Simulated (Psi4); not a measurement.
# CH3AlF2 (SMILES [CH3][Al]([F])[F]) at SCAN/def2-TZVP

What is the vertical electron affinity of CH3AlF2 at SCAN/def2-TZVP? 

The calculation is run with Psi4 1.11.

4 further runs of the same task are left out: 4 set aside as unsound or not needed. Runs told in other sessions of the task aren't counted.

## Step 1: The structure to begin with

The species is CH3AlF2 (7 atoms), meant as a singlet with charge 0. SMILES: `[CH3][Al]([F])[F]`. The coordinates come from a PBE0-D4/def2-TZVP relaxation.

Bond lengths: C1–Al2 1.926 Å, Al2–F3 1.644 Å, Al2–F4 1.644 Å, C1–H5 1.091 Å, C1–H6 1.093 Å, C1–H7 1.093 Å. Angles: C1–Al2–F3 121.5°, C1–Al2–F4 122.4°, F3–Al2–F4 116.1°, Al2–C1–H5 111.8°, Al2–C1–H6 110.6°, Al2–C1–H7 110.6°, H5–C1–H6 108.4°, H5–C1–H7 108.4°, H6–C1–H7 106.8°.

## Step 2: The energy at SCAN/def2-TZVP

input.inp

```
memory 1600 mb

molecule molecule1 {
  0 1
  C     -0.47923455     1.56072481    -0.45107763
  Al     0.55387873    -1.80695612     0.46392776
  F      2.85953357    -2.30452101     2.48593472
  F     -0.80011004    -4.34183474    -0.71545031
  H     -2.03296736     1.54201652    -1.80676715
  H     -1.08356896     2.61632582     1.21906232
  H      1.09811985     2.60574335    -1.28161226
  units bohr
  symmetry c1
}

set {
  puream               true
  scf_type             pk
  dft_radial_points    250
  dft_spherical_points 1202
}

e = energy("scan/def2-TZVP")
```

The run is started by

```bash
$ psi4 -i input.inp -o input.out -n 1
```

input.out (excerpt; [...] marks lines left out):

```text
[...]
  Running in c1 symmetry.
[...]
  Nuclear repulsion =  156.129290528077092
[...]
  Multiplicity = 1
[...]
  Nalpha       = 20
  Nbeta        = 20
[...]
    Number of basis functions: 148
[...]
   @RKS iter   1:  -481.77218690914998   -4.22137e-01   7.31927e-03 DIIS/ADIIS
[...]
   @RKS iter   8:  -482.24510893963566   -2.38243e-07   7.74193e-07 DIIS
[...]
    Orbital Energies [Eh]
    ---------------------
    Doubly Occupied:
       1A    -55.772235     2A    -24.449624     3A    -24.449272
       4A    -10.029781     5A     -4.087271     6A     -2.629199
       7A     -2.621510     8A     -2.618885     9A     -1.114379
      10A     -1.106546    11A     -0.667391    12A     -0.435485
      13A     -0.403331    14A     -0.389077    15A     -0.384462
      16A     -0.379364    17A     -0.375089    18A     -0.365312
      19A     -0.353156    20A     -0.301824
[...]
  @RKS Final Energy:  -482.24510893963566
   => Energetics <=
    Nuclear Repulsion Energy =            156.1292905280770924
    One-Electron Energy =                -981.1613911784495485
    Two-Electron Energy =                 389.0472402924295920
    DFT Exchange-Correlation Energy =     -46.2602485816927214
    Empirical Dispersion Energy =           0.0000000000000000
    VV10 Nonlocal Energy =                  0.0000000000000000
    Total Energy =                       -482.2451089396356565
[...]
 Multipole Moments:
 ------------------------------------------------------------------------------------
     Multipole            Electronic (a.u.)      Nuclear  (a.u.)        Total (a.u.)
 ------------------------------------------------------------------------------------
 L = 1.  Multiply by 2.5417464519 to convert [e a0] to [Debye]
 Dipole X            :          2.0543844           -2.3006788           -0.2462944
 Dipole Y            :         -6.7653116            7.5585478            0.7932363
 Dipole Z            :          1.8202165           -2.0384129           -0.2181965
 Magnitude           :                                                    0.8587750
[...]
```

Wall time 4.5 min (1 thread of Intel Xeon Platinum 8259CL at 2.50GHz (Skylake/Cascade Lake), shared host); peak memory 1.4 GiB.

## Step 3: The doublet anion at the same level

input.dat

```
memory 1.6 GB

molecule {
  -1 2
  C     -0.47923455     1.56072481    -0.45107763
  Al     0.55387873    -1.80695612     0.46392776
  F      2.85953357    -2.30452101     2.48593472
  F     -0.80011004    -4.34183474    -0.71545031
  H     -2.03296736     1.54201652    -1.80676715
  H     -1.08356896     2.61632582     1.21906232
  H      1.09811985     2.60574335    -1.28161226
  units au
  symmetry c1
}

set globals {
  basis                def2-TZVP
  reference            uks
  puream               true
  scf_type             pk
  dft_radial_points    250
  dft_spherical_points 1202
  maxiter              100
}

e, wfn = energy("scan", return_wfn=True)
```

The run is started by

```bash
$ psi4 -n 1 input.dat output.dat
```

output.dat (excerpt; [...] marks lines left out):

```text
[...]
  Running in c1 symmetry.
[...]
  Nuclear repulsion =  156.129290528077092
[...]
  Multiplicity = 2
[...]
  Nalpha       = 21
  Nbeta        = 20
[...]
    Number of basis functions: 148
[...]
   @UKS iter   1:  -481.59446234466253   -2.44413e-01   8.00802e-03 DIIS/ADIIS
[...]
   @UKS iter  11:  -482.20992852259837   -3.42833e-08   5.61963e-07 DIIS
[...]
   @S^2 Observed:                7.540863946E-01
[...]
    Orbital Energies [Eh]
    ---------------------
    Alpha Occupied:
       1A    -55.543156     2A    -24.244866     3A    -24.244621
       4A     -9.822127     5A     -3.857057     6A     -2.396775
       7A     -2.392875     8A     -2.390159     9A     -0.910816
      10A     -0.903329    11A     -0.472075    12A     -0.236113
      13A     -0.206194    14A     -0.194939    15A     -0.192652
      16A     -0.179665    17A     -0.175340    18A     -0.162532
      19A     -0.154238    20A     -0.100500    21A      0.112060
    Alpha Virtual:
      22A      0.129200    23A      0.194172    24A      0.218817
      25A      0.240850    26A      0.248082    27A      0.288177
[...]
  @UKS Final Energy:  -482.20992852259837
   => Energetics <=
    Nuclear Repulsion Energy =            156.1292905280770924
    One-Electron Energy =                -989.4320247735930707
    Two-Electron Energy =                 397.5369993281035477
    DFT Exchange-Correlation Energy =     -46.4441936051859869
    Empirical Dispersion Energy =           0.0000000000000000
    VV10 Nonlocal Energy =                  0.0000000000000000
    Total Energy =                       -482.2099285225983749
  UHF NO Occupations:
  HONO-2 :   19  A 1.9993959
  HONO-1 :   20  A 1.9988777
[...]
 Multipole Moments:
 ------------------------------------------------------------------------------------
     Multipole            Electronic (a.u.)      Nuclear  (a.u.)        Total (a.u.)
 ------------------------------------------------------------------------------------
 L = 1.  Multiply by 2.5417464519 to convert [e a0] to [Debye]
 Dipole X            :          2.3161628           -2.3006788            0.0154839
 Dipole Y            :         -7.7612406            7.5585478           -0.2026928
 Dipole Z            :          2.0526819           -2.0384129            0.0142690
 Magnitude           :                                                    0.2037835
[...]
```

Run time: 8 min. Hardware: 1 thread of Intel Xeon Platinum 8259CL at 2.50GHz (Skylake/Cascade Lake), shared host; peak memory 1.4 GiB.

## Step 4: Results

At SCAN/def2-TZVP:

| quantity | value |
| --- | --- |
| singlet CH3AlF2: total energy | -482.24511 Eh |
| singlet CH3AlF2: dipole moment | 2.18 D |
| singlet CH3AlF2: HOMO energy | -8.21 eV |
| singlet CH3AlF2: LUMO energy | -0.92 eV |
| singlet CH3AlF2: HOMO–LUMO gap | 7.30 eV |
| doublet anion: total energy | -482.20993 Eh |
| doublet anion: HOMO energy (highest over α and β) | 3.05 eV |
| doublet anion: LUMO energy (lowest over α and β) | 3.52 eV |
| doublet anion: ⟨S²⟩ | 0.754 |
| vertical electron affinity (to the doublet anion) | -0.957 eV |

In words: The anion lies 0.96 eV (22.1 kcal/mol) above the neutral: the electron isn't bound at this level, and such a value depends on the basis. Without diffuse functions anions come out too high. The HOMO (doublet anion) lies at positive energy, 3.05 eV, from the functional's self-interaction, a short basis or an electron that isn't bound; only total energies against the neutral tell.
